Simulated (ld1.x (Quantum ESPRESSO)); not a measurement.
**A TM potential for ruthenium, from input to tests**

Task: generate the file, and judge it by its errors in other configurations, its logarithmic derivatives, its ghosts and its cutoff.

Method: ld1.x (Quantum ESPRESSO) 7.5, PBEsol, scalar-relativistic.

## 1. Starting point

Typed settings, in words:

| Quantity | Value |
| --- | --- |
| element | ruthenium (Ru, Z = 44) |
| type | norm-conserving Troullier–Martins (Kleinman–Bylander form) |
| frozen core | [Ar] 3d10 |
| valence charge | 16 |
| reference configuration | 4s2 4p6 4d7 5s1 5p0 |
| partial waves | 4s (bound): rc 1.60 bohr; 4d (bound): rc 1.30 bohr; 4p (bound): rc 1.15 bohr |
| occupied shells without a wave | 5s |
| local potential | the p channel |
| core correction | Bessel-smoothed model core, default radius (core density twice the valence density) |

## 2. The generation run

Input file Ru.in:

```
 &input
   title='Ru', zed=44., rel=1, dft='PBESOL', iswitch=3,
   config='[Kr] 4d7 5s1 5p0',
   nld=3, rlderiv=1.75, eminld=-8.0, emaxld=5.0, deld=0.04
 /
 &inputp
   pseudotype=2, tm=.true., lloc=1,
   nlcc=.true., new_core_ps=.true.,
   file_pseudopw='Ru.UPF', file_wfcaegen='ae.wfc', file_wfcncgen='nc.wfc', file_beta='beta', file_chi='chi'
 /
3
4S  1  0   2.00   0.00  1.60  1.60  0.0
4D  3  2   7.00   0.00  1.30  1.30  0.0
4P  2  1   6.00   0.00  1.15  1.15  0.0
 &test
   configts(1)='4s2 4p6 4d7 5s1 5p0'
 /
```

Launch:

```console
ld1.x < Ru.in > Ru.out
```

The output, Ru.out (without the banner and most projector matrices):

```text
     Program LD1 v.7.5
     --------------------------- All-electron run ----------------------------

     Ru
     scalar relativistic calculation

     atomic number is 44.00
     dft =PBESOL   lsd =0 sic =0 latt =0  beta=0.20 tr2=1.0E-14
     Exchange-correlation= PBESOL
                           (   1   4  10   8   0   0   0)
     mesh =1233 r(mesh) = 101.06970 a.u. xmin = -7.00 dx = 0.01250
     1 Ry =  13.60569312 eV, c = 137.03599908

     n l     nl                  e(Ry)          e(Ha)          e(eV)
     1 0     1S 1( 2.00)     -1611.4219      -805.7110    -21924.5120
     2 0     2S 1( 2.00)      -231.7044      -115.8522     -3152.4986
     2 1     2P 1( 6.00)      -207.5575      -103.7788     -2823.9643
     3 0     3S 1( 2.00)       -40.7836       -20.3918      -554.8887
     3 1     3P 1( 6.00)       -32.8500       -16.4250      -446.9467
     4 0     4S 1( 2.00)        -5.6090        -2.8045       -76.3146
     4 1     4P 1( 6.00)        -3.4088        -1.7044       -46.3795
     3 2     3D 1(10.00)       -20.0745       -10.0373      -273.1280
     4 2     4D 1( 7.00)        -0.3834        -0.1917        -5.2165
     5 0     5S 1( 1.00)        -0.3137        -0.1569        -4.2681
     5 1     5P 1( 0.00)        -0.0636        -0.0318        -0.8649

     final scf error:  8.6E-15 reached in  31 iterations

     Etot =   -9056.870064 Ry,   -4528.435032 Ha, -123224.994752 eV

     Ekin =    9364.981604 Ry,    4682.490802 Ha,  127417.065804 eV
     Encl =  -21853.245723 Ry,  -10926.622861 Ha, -297328.555044 eV
     Eh   =    3693.446866 Ry,    1846.723433 Ha,   50251.904628 eV
     Exc  =    -262.052812 Ry,    -131.026406 Ha,   -3565.410140 eV

     normalization and overlap integrals

     s(1S/1S) =  1.000000  <r> =   0.0334  <r2> =    0.0015  r(max) =   0.0216
     s(2S/2S) =  1.000000  <r> =   0.1457  <r2> =    0.0250  r(max) =   0.1229
     s(2P/2P) =  1.000000  <r> =   0.1270  <r2> =    0.0197  r(max) =   0.0981
     s(3S/3S) =  1.000000  <r> =   0.4030  <r2> =    0.1859  r(max) =   0.3600
     s(3P/3P) =  1.000000  <r> =   0.4032  <r2> =    0.1891  r(max) =   0.3555
     s(4S/4S) =  1.000000  <r> =   1.0186  <r2> =    1.1768  r(max) =   0.9193
     s(4P/4P) =  1.000000  <r> =   1.1284  <r2> =    1.4621  r(max) =   0.9785
     s(3D/3D) =  1.000000  <r> =   0.3843  <r2> =    0.1768  r(max) =   0.3022
     s(4D/4D) =  1.000000  <r> =   1.7030  <r2> =    3.6423  r(max) =   1.2102
     s(5S/5S) =  1.000000  <r> =   3.3581  <r2> =   13.0619  r(max) =   2.7273
     s(5P/5P) =  1.000000  <r> =   5.2664  <r2> =   33.5220  r(max) =   3.8702

     ------------------------ End of All-electron run ------------------------

     --------------------- Generating NC pseudopotential ---------------------

      Generating local pot.: lloc=1, matching radius rcloc =   1.1500

      Computing core charge for nlcc:

       r > 0.66 : true rho core
      Core charge pseudized with two Bessel functions
      Integrated core pseudo-charge :  17.30

      Wfc   4S  rcut= 1.593  Using Troullier-Martins method

      Wfc   4D  rcut= 1.304  Using Troullier-Martins method

     ------------------- End of pseudopotential generation -------------------

     [... the all-electron block is printed once more ...]


     Computing logarithmic derivative in   1.74994
     Computing logarithmic derivative in   1.74994
     Computing the partial wave expansion
     R is outside the sphere for l=    0 j= 0.00
       no projector for channel:   1
     R is outside the sphere for l=    2 j= 0.00

     ---------------------- Testing the pseudopotential ----------------------

     Ru
     scalar relativistic calculation

     atomic number is 44.00   valence charge is 16.00
     dft =PBESOL   lsd =0 sic =0 latt =0  beta=0.20 tr2=1.0E-14
     mesh =1233 r(mesh) = 101.06970 xmin = -7.00 dx = 0.01250

     n l     nl             e AE (Ry)        e PS (Ry)    De AE-PS (Ry)
     1 0     4S   1( 2.00)       -5.60902       -5.60902       -0.00000
     2 1     4P   1( 6.00)       -3.40883       -3.40889        0.00006
     3 2     4D   1( 7.00)       -0.38341       -0.38339       -0.00002
     2 0     5S   1( 1.00)       -0.31370       -0.34218        0.02847  !
     3 1     5P   1( 0.00)       -0.06357       -0.06421        0.00064

     eps = 6.3E-15  iter = 16

     Etot =   -9056.870064 Ry,   -4528.435032 Ha, -123224.994752 eV
     Etotps =  -258.799106 Ry,    -129.399553 Ha,   -3521.141213 eV

     Ekin =      64.981307 Ry,      32.490653 Ha,     884.115717 eV
     Encl =    -392.560232 Ry,    -196.280116 Ha,   -5341.054053 eV
     Ehrt =     161.199984 Ry,      80.599992 Ha,    2193.237519 eV
     Ecxc =     -91.420705 Ry,     -45.710352 Ha,   -1243.842051 eV
     (Ecc =     -68.108318 Ry,     -34.054159 Ha,    -926.660874 eV)
     Epseu=      -0.999460 Ry,      -0.499730 Ha,     -13.598345 eV

     ---------------------- End of pseudopotential test ----------------------
```

It took 1.3 s on 1 thread, shared host. This counts the later configuration tests of the new file too.

All-electron and pseudo partial waves u(r) = r·R(r), from the program's wave files:

| r (bohr) | 4s AE | 4s PS | 4p AE | 4p PS |
| --- | --- | --- | --- | --- |
| 0.080 | 0.3701 | 0.1146 | 0.3658 | 0.0117 |
| 0.160 | 0.0802 | 0.2288 | -0.0617 | 0.0468 |
| 0.240 | -0.4872 | 0.3423 | -0.4868 | 0.1056 |
| 0.320 | -0.6260 | 0.4545 | -0.5573 | 0.1883 |
| 0.400 | -0.3950 | 0.5648 | -0.3565 | 0.2945 |
| 0.480 | -0.0030 | 0.6719 | -0.0352 | 0.4219 |
| 0.560 | 0.3963 | 0.7735 | 0.2984 | 0.5649 |
| 0.640 | 0.7247 | 0.8664 | 0.5863 | 0.7131 |
| 0.720 | 0.9561 | 0.9462 | 0.8055 | 0.8517 |
| 0.800 | 1.0932 | 1.0077 | 0.9538 | 0.9644 |
| 0.880 | 1.1506 | 1.0455 | 1.0382 | 1.0386 |
| 0.960 | 1.1473 | 1.0556 | 1.0706 | 1.0701 |
| 1.040 | 1.1016 | 1.0367 | 1.0633 | 1.0632 |
| 1.120 | 1.0287 | 0.9906 | 1.0276 | 1.0276 |
| 1.200 | 0.9409 | 0.9224 | 0.9730 | 0.9730 |
| 1.280 | 0.8467 | 0.8398 | 0.9069 | 0.9069 |
| 1.360 | 0.7524 | 0.7506 | 0.8349 | 0.8349 |
| 1.440 | 0.6617 | 0.6615 | 0.7612 | 0.7612 |
| 1.520 | 0.5773 | 0.5773 | 0.6886 | 0.6886 |
| 1.600 | 0.5003 | 0.5003 | 0.6189 | 0.6189 |
| 1.680 | 0.4311 | 0.4311 | 0.5534 | 0.5534 |
| 1.760 | 0.3697 | 0.3697 | 0.4926 | 0.4926 |
| 1.840 | 0.3159 | 0.3159 | 0.4370 | 0.4370 |
| 1.920 | 0.2690 | 0.2690 | 0.3864 | 0.3864 |
| 2.000 | 0.2284 | 0.2284 | 0.3408 | 0.3408 |
| 2.080 | 0.1935 | 0.1935 | 0.3000 | 0.3000 |

## 3. Configuration tests

Input file Ru.test.in:

```
 &input
   title='Ru', zed=44., rel=1, dft='PBESOL', iswitch=2,
   config='[Kr] 4d7 5s1 5p0'
 /
 &test
   file_pseudo='Ru.UPF', nconf=8,
   configts(1)='4s2 4p6 4d7 5s1 5p0',
   configts(2)='4s2 4p6 4d7 5s0 5p0',
   configts(3)='4s2 4p6 4d6 5s0 5p0',
   configts(4)='4s2 4p6 4d5 5s0 5p0',
   configts(5)='4s2 4p5 4d7 5s1 5p0',
   configts(6)='4s2 4p6 4d8 5s0 5p0',
   configts(7)='4s2 4p6 4d7.5 5s0.5 5p0',
   configts(8)='4s2 4p6 4d7 5s0.5 5p0'
 /
```

Launch:

```console
ld1.x < Ru.test.in > Ru.test.out
```

Ru.test.out, the pseudopotential blocks:

```text
     ---------------------- Testing the pseudopotential ----------------------

     Ru
     scalar relativistic calculation

     atomic number is 44.00   valence charge is 16.00
     dft =PBESOL   lsd =0 sic =0 latt =0  beta=0.20 tr2=1.0E-14
     mesh =1233 r(mesh) = 101.06970 xmin = -7.00 dx = 0.01250

     n l     nl             e AE (Ry)        e PS (Ry)    De AE-PS (Ry)
     1 0     4S   1( 2.00)       -5.60902       -5.60902       -0.00000
     2 1     4P   1( 6.00)       -3.40883       -3.40889        0.00006
     3 2     4D   1( 7.00)       -0.38341       -0.38339       -0.00002
     2 0     5S   1( 1.00)       -0.31370       -0.34218        0.02847  !
     3 1     5P   1( 0.00)       -0.06357       -0.06421        0.00064

     eps = 6.2E-15  iter = 16

     Etot =   -9056.870064 Ry,   -4528.435032 Ha, -123224.994752 eV
     Etotps =  -258.799106 Ry,    -129.399553 Ha,   -3521.141213 eV

     Ekin =      64.981307 Ry,      32.490653 Ha,     884.115717 eV
     Encl =    -392.560232 Ry,    -196.280116 Ha,   -5341.054053 eV
     Ehrt =     161.199984 Ry,      80.599992 Ha,    2193.237519 eV
     Ecxc =     -91.420705 Ry,     -45.710352 Ha,   -1243.842051 eV
     (Ecc =     -68.108318 Ry,     -34.054159 Ha,    -926.660874 eV)
     Epseu=      -0.999460 Ry,      -0.499730 Ha,     -13.598345 eV

     ---------------------- End of pseudopotential test ----------------------

     ---------------------- Testing the pseudopotential ----------------------

     Ru
     [...]
     n l     nl             e AE (Ry)        e PS (Ry)    De AE-PS (Ry)
     1 0     4S   1( 2.00)       -6.15206       -6.18814        0.03608  !
     2 1     4P   1( 6.00)       -3.95459       -3.98673        0.03214  !
     3 2     4D   1( 7.00)       -0.92212       -0.95042        0.02830  !
     2 0     5S   1( 0.00)       -0.76879       -0.83532        0.06653  !
     3 1     5P   1( 0.00)       -0.44196       -0.47196        0.03000  !

     eps = 6.8E-15  iter = 12

     Etot =   -9056.333607 Ry,   -4528.166804 Ha, -123217.695881 eV
     Etotps =  -258.215813 Ry,    -129.107907 Ha,   -3513.205112 eV
     dEtot_ae =       0.536457 Ry
     dEtot_ps =       0.583293 Ry,   Delta E=      -0.046836 Ry

     [...]
     ---------------------- End of pseudopotential test ----------------------

     ---------------------- Testing the pseudopotential ----------------------

     Ru
     [...]
     n l     nl             e AE (Ry)        e PS (Ry)    De AE-PS (Ry)
     1 0     4S   1( 2.00)       -7.08712       -7.12790        0.04079  !
     2 1     4P   1( 6.00)       -4.87726       -4.91438        0.03712  !
     3 2     4D   1( 6.00)       -1.77344       -1.80811        0.03467  !
     2 0     5S   1( 0.00)       -1.39537       -1.49271        0.09733  !
     3 1     5P   1( 0.00)       -0.97839       -1.02439        0.04599  !

     eps = 4.3E-15  iter = 11

     Etot =   -9054.997085 Ry,   -4527.498543 Ha, -123199.511572 eV
     Etotps =  -256.847368 Ry,    -128.423684 Ha,   -3494.586467 eV
     dEtot_ae =       1.872979 Ry
     dEtot_ps =       1.951738 Ry,   Delta E=      -0.078759 Ry

     [...]
     ---------------------- End of pseudopotential test ----------------------

     ---------------------- Testing the pseudopotential ----------------------

     Ru
     [...]
     n l     nl             e AE (Ry)        e PS (Ry)    De AE-PS (Ry)
     1 0     4S   1( 2.00)       -8.15722       -8.19885        0.04163  !
     2 1     4P   1( 6.00)       -5.92860       -5.96660        0.03800  !
     3 2     4D   1( 5.00)       -2.74396       -2.78122        0.03726  !
     2 0     5S   1( 0.00)       -2.10337       -2.23414        0.13077  !
     3 1     5P   1( 0.00)       -1.60530       -1.66374        0.05844  !

     eps = 3.1E-15  iter = 18

     Etot =   -9052.747344 Ry,   -4526.373672 Ha, -123168.902276 eV
     Etotps =  -254.561266 Ry,    -127.280633 Ha,   -3463.482461 eV
     dEtot_ae =       4.122721 Ry
     dEtot_ps =       4.237840 Ry,   Delta E=      -0.115119 Ry

     [...]
     ---------------------- End of pseudopotential test ----------------------

     ---------------------- Testing the pseudopotential ----------------------

     Ru
     [...]
     n l     nl             e AE (Ry)        e PS (Ry)    De AE-PS (Ry)
     1 0     4S   1( 2.00)       -6.54753       -6.55107        0.00353
     2 1     4P   1( 5.00)       -4.32449       -4.32478        0.00029
     3 2     4D   1( 7.00)       -1.20050       -1.20335        0.00285
     2 0     5S   1( 1.00)       -0.87998       -0.93901        0.05903  !
     3 1     5P   1( 0.00)       -0.51688       -0.53019        0.01332  !

     eps = 4.0E-15  iter = 10

     Etot =   -9053.021886 Ry,   -4526.510943 Ha, -123172.637621 eV
     Etotps =  -254.947986 Ry,    -127.473993 Ha,   -3468.744062 eV
     dEtot_ae =       3.848178 Ry
     dEtot_ps =       3.851120 Ry,   Delta E=      -0.002941 Ry

     [...]
     ---------------------- End of pseudopotential test ----------------------

     ---------------------- Testing the pseudopotential ----------------------

     Ru
     [...]
     n l     nl             e AE (Ry)        e PS (Ry)    De AE-PS (Ry)
     1 0     4S   1( 2.00)       -5.40391       -5.42733        0.02342  !
     2 1     4P   1( 6.00)       -3.21180       -3.23120        0.01940  !
     3 2     4D   1( 8.00)       -0.23178       -0.24715        0.01538  !
     2 0     5S   1( 0.00)       -0.24905       -0.28494        0.03589  !
     3 1     5P   1( 0.00)       -0.03274       -0.04108        0.00834  !

     eps = 7.8E-15  iter = 10

     Etot =   -9056.894367 Ry,   -4528.447184 Ha, -123225.325408 eV
     Etotps =  -258.799120 Ry,    -129.399560 Ha,   -3521.141410 eV
     dEtot_ae =      -0.024303 Ry
     dEtot_ps =      -0.000014 Ry,   Delta E=      -0.024288 Ry

     [...]
     ---------------------- End of pseudopotential test ----------------------

     ---------------------- Testing the pseudopotential ----------------------

     Ru
     [...]
     n l     nl             e AE (Ry)        e PS (Ry)    De AE-PS (Ry)
     1 0     4S   1( 2.00)       -5.50091       -5.51344        0.01253  !
     2 1     4P   1( 6.00)       -3.30512       -3.31552        0.01040  !
     3 2     4D   1( 7.50)       -0.30339       -0.31152        0.00813  !
     2 0     5S   1( 0.50)       -0.28024       -0.31237        0.03212  !
     3 1     5P   1( 0.00)       -0.04746       -0.05203        0.00457

     eps = 4.6E-15  iter = 14

     Etot =   -9056.893095 Ry,   -4528.446548 Ha, -123225.308099 eV
     Etotps =  -258.808995 Ry,    -129.404497 Ha,   -3521.275761 eV
     dEtot_ae =      -0.023031 Ry
     dEtot_ps =      -0.009889 Ry,   Delta E=      -0.013141 Ry

     [...]
     ---------------------- End of pseudopotential test ----------------------

     ---------------------- Testing the pseudopotential ----------------------

     Ru
     [...]
     n l     nl             e AE (Ry)        e PS (Ry)    De AE-PS (Ry)
     1 0     4S   1( 2.00)       -5.86863       -5.88578        0.01716  !
     2 1     4P   1( 6.00)       -3.66983       -3.68532        0.01549  !
     3 2     4D   1( 7.00)       -0.64205       -0.65566        0.01361  !
     2 0     5S   1( 0.50)       -0.53424       -0.58057        0.04633  !
     3 1     5P   1( 0.00)       -0.24333       -0.25692        0.01359  !

     eps = 6.5E-16  iter = 12

     Etot =   -9056.658789 Ry,   -4528.329395 Ha, -123222.120204 eV
     Etotps =  -258.569190 Ry,    -129.284595 Ha,   -3518.013049 eV
     dEtot_ae =       0.211275 Ry
     dEtot_ps =       0.229916 Ry,   Delta E=      -0.018640 Ry

     [...]
     ---------------------- End of pseudopotential test ----------------------
```

Energies count from the reference configuration 4s2 4p6 4d7 5s1 5p0; the error is all-electron less pseudo.

```tsv
valence configuration	charge	ΔE all-electron (eV)	error AE − PS (meV)
4s2 4p6 4d7 5s0 5p0	+1	7.299	-637
4s2 4p6 4d6 5s0 5p0	+2	25.483	-1072
4s2 4p6 4d5 5s0 5p0	+3	56.092	-1566
4s2 4p5 4d7 5s1 5p0	+1	52.357	-40
4s2 4p6 4d8 5s0 5p0	0	-0.331	-330
4s2 4p6 4d7.5 5s0.5 5p0	0	-0.313	-179
4s2 4p6 4d7 5s0.5 5p0	+0.5	2.875	-254
```

## 4. Does it scatter like the atom?

Taken from the files of the generation run. The phase is arctan(r·u′/u) with u = r·R, unwrapped, with energies in Ry. A pole is an energy at which the radial function vanishes at the test radius. The pseudo phase is shifted by a multiple of π to meet the all-electron one at the reference energy. Levels narrower than the energy grid can be missing from the poles. The last column is the largest difference on the grid between −1 and +1 Ry.

| channel | radius (bohr) | reference (Ry) | poles AE | poles PS | window around the reference with phases within 0.05 rad (Ry) | largest difference near zero (rad) |
| --- | --- | --- | --- | --- | --- | --- |
| s | 1.75 | -5.61 | -4.96 | -4.96 | below -0.3 | 0.156 |
| p | 1.75 | -3.41 | -2.37 | -2.38 | below 3.5 | 0.005 |
| d | 1.75 | -0.38 | 1.78 | 1.76 | the whole range | 0.001 |

Phases (rad) along the scan:

| E (Ry) | s AE | s PS | p AE | p PS |
| --- | --- | --- | --- | --- |
| -8.00 | 1.254 | 1.252 | 1.316 | 1.316 |
| -7.52 | 1.205 | 1.203 | 1.300 | 1.299 |
| -7.04 | 1.115 | 1.112 | 1.279 | 1.279 |
| -6.56 | 0.879 | 0.875 | 1.253 | 1.252 |
| -6.08 | -0.199 | -0.206 | 1.216 | 1.215 |
| -5.60 | -1.291 | -1.291 | 1.160 | 1.159 |
| -5.12 | -1.531 | -1.532 | 1.064 | 1.063 |
| -4.64 | -1.625 | -1.627 | 0.859 | 0.858 |
| -4.16 | -1.679 | -1.682 | 0.247 | 0.245 |
| -3.68 | -1.717 | -1.721 | -0.879 | -0.879 |
| -3.20 | -1.748 | -1.753 | -1.336 | -1.336 |
| -2.72 | -1.775 | -1.783 | -1.504 | -1.504 |
| -2.24 | -1.802 | -1.813 | -1.591 | -1.591 |
| -1.76 | -1.830 | -1.845 | -1.647 | -1.647 |
| -1.28 | -1.861 | -1.882 | -1.688 | -1.690 |
| -0.80 | -1.896 | -1.927 | -1.723 | -1.725 |
| -0.32 | -1.937 | -1.984 | -1.755 | -1.757 |
| 0.16 | -1.989 | -2.062 | -1.787 | -1.790 |
| 0.64 | -2.056 | -2.175 | -1.819 | -1.823 |
| 1.12 | -2.147 | -2.353 | -1.856 | -1.861 |
| 1.60 | -2.276 | -2.655 | -1.898 | -1.906 |
| 2.08 | -2.470 | -3.134 | -1.949 | -1.961 |
| 2.56 | -2.763 | -3.664 | -2.015 | -2.033 |
| 3.04 | -3.165 | -4.035 | -2.104 | -2.133 |
| 3.52 | -3.583 | -4.254 | -2.231 | -2.279 |
| 4.00 | -3.906 | -4.389 | -2.422 | -2.507 |
| 4.48 | -4.120 | -4.478 | -2.718 | -2.861 |
| 4.96 | -4.263 | -4.542 | -3.134 | -3.324 |

## 5. Plane-wave convergence, by spherical Bessel functions

A separate test, outside the generator: the pseudo-atom's Hamiltonian at the reference potential is diagonalised in spherical Bessel functions j_l(qr) that vanish at 20 bohr, with q² up to the cutoff.

All-electron valence levels (Ry): 4s -5.6090, 5s -0.3137, 4d -0.3834, 4p -3.4088, 5p -0.0636. The lowest levels of each channel (Ry) by cutoff; the last column sums, over occupied levels, occupation times the distance from the level at 400 Ry. A positive value at high cutoff is not a bound level.

| cutoff (Ry) | s #1 | s #2 | d #1 | p #1 | p #2 | f #1 | Σ f·Δε (mRy) |
| --- | --- | --- | --- | --- | --- | --- | --- |
| 8 | -5.4417 | -0.3094 | 0.0440 | -2.3282 | -0.0260 | 0.1091 | 9843.0 |
| 21 | -5.5412 | -0.3398 | -0.2224 | -3.3133 | -0.0605 | 0.1091 | 1838.1 |
| 40 | -5.6039 | -0.3421 | -0.3696 | -3.3484 | -0.0620 | 0.1091 | 469.8 |
| 70 | -5.6085 | -0.3421 | -0.3833 | -3.4052 | -0.0640 | 0.1091 | 24.4 |
| 110 | -5.6090 | -0.3422 | -0.3834 | -3.4074 | -0.0641 | 0.1091 | 9.5 |
| 160 | -5.6090 | -0.3422 | -0.3834 | -3.4088 | -0.0641 | 0.1091 | 0.5 |
| 200 | -5.6090 | -0.3422 | -0.3834 | -3.4088 | -0.0641 | 0.1091 | 0.4 |
| 400 | -5.6090 | -0.3422 | -0.3834 | -3.4089 | -0.0641 | 0.1091 | 0.0 |

The sum stays within 10 mRy from 110 Ry and within 1 mRy from 160 Ry. The sum leaves out empty levels, which can need more. Ghost test: no level below the all-electron spectrum of its channel (s, d, p, f tested).

## 6. Outcome

| quantity | value |
| --- | --- |
| cutoffs for 10 and 1 mRy, occupied levels | 110 Ry and 160 Ry |
| bound ghosts | none found |
| largest miss of a reference level | 387 meV (5s) |
| largest test error (AE − PS) | -1566 meV, for 4s2 4p6 4d5 5s0 5p0 |
| largest phase difference near zero energy, channels read | 0.156 rad |

Already in the reference configuration the 5s level is off by 387 meV; it has no partial wave or projector of its own. The worst unpolarised test, 4s2 4p6 4d5 5s0 5p0, is off by 1566 meV on 56.1 eV; by total energies transferability rates as poor. That test lies far up in energy; among those under 40 eV, nearer to bonding, the largest error is 1072 meV. The potential is hard: the looser tolerance needs 110 Ry. The slowest occupied level is 4p: taken alone it needs 120 Ry to come within 1 mRy, against 70 Ry for 4s. The Bessel-basis test finds no level below the valence levels. Of the channels read, s scatters worst near zero energy, by up to 0.16 rad.
